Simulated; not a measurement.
# DyTlO2: the cost of one run

Method: DFT PBE, scalar-relativistic, plane waves, PAW; 4f electrons in the core of a trivalent norm-conserving potential.

### Step 1. The structure to begin with

Symmetry: P4/mmm, No. 123, tetragonal system. Conventional cell: a = 4.748 Å, b = 4.748 Å, c = 3.245 Å, α = 90.00°, β = 90.00°, γ = 90.00°. Dy (site symmetry 4/mmm) has 4 O at 2.37 Å in its first shell of neighbours. Tl (site symmetry 4/mmm) is surrounded by 8 O at 2.88 Å and 2 Tl at 3.24 Å. O (site symmetry mmm) has 2 Dy at 2.37 Å and 4 Tl at 2.88 Å in its first shell of neighbours.

Coordinates:

```xyz
4
Lattice="4.7476 0.0000 0.0000 0.0000 4.7476 0.0000 0.0000 0.0000 3.2446" Properties=species:S:1:pos:R:3 pbc="T T T"
Dy    2.3738    2.3738    0.0000
Tl    0.0000    0.0000    1.6223
O     0.0000    2.3738    0.0000
O     2.3738    0.0000    0.0000
```

A structure generator made this guess: random cell by space group and Wyckoff sites (P4/mmm, No. 123). Its size is a rough estimate.

### Step 2. The guess as it stands, on a coarse mesh

input.yaml

```yaml
crystal:
  lattice:
    - [4.74764416, 0.0, 0.0]
    - [0.0, 4.74764416, 0.0]
    - [0.0, 0.0, 3.24463048]
  atoms:
    - { symbol: Dy, position: [0.5, 0.5, 0.0] }
    - { symbol: Tl, position: [0.0, 0.0, 0.5] }
    - { symbol: O, position: [0.0, 0.5, 0.0] }
    - { symbol: O, position: [0.5, 0.0, 0.0] }
basis:
  ecutwfc: 630
kpoints:
  mp_grid: { grid: [4, 4, 6] }
hamiltonian:
  xc: pbe
  pseudopotentials:
    kind: paw
    paw: { Dy: "pseudopotentials/pbe/nc/lanthanide_3plus/Dy.nc.paw" }
scf:
  occupations: { method: gaussian, width: 0.1 }
  lower_state_search: "off"
output:
  forces: true
  stress: true
  eigenvalues: true
```

Started as:

```bash
$ dft run input.yaml --threads 1 --pin off --max-ram 2560MiB --backend cpu --events-out ev --progress --plain --runs-dir out
```

Q: Estimate wall time and peak memory on 1 thread of Intel Xeon at 2.50GHz (Skylake/Cascade Lake), shared host.

About 10 s, with a peak of 0.38 GiB.
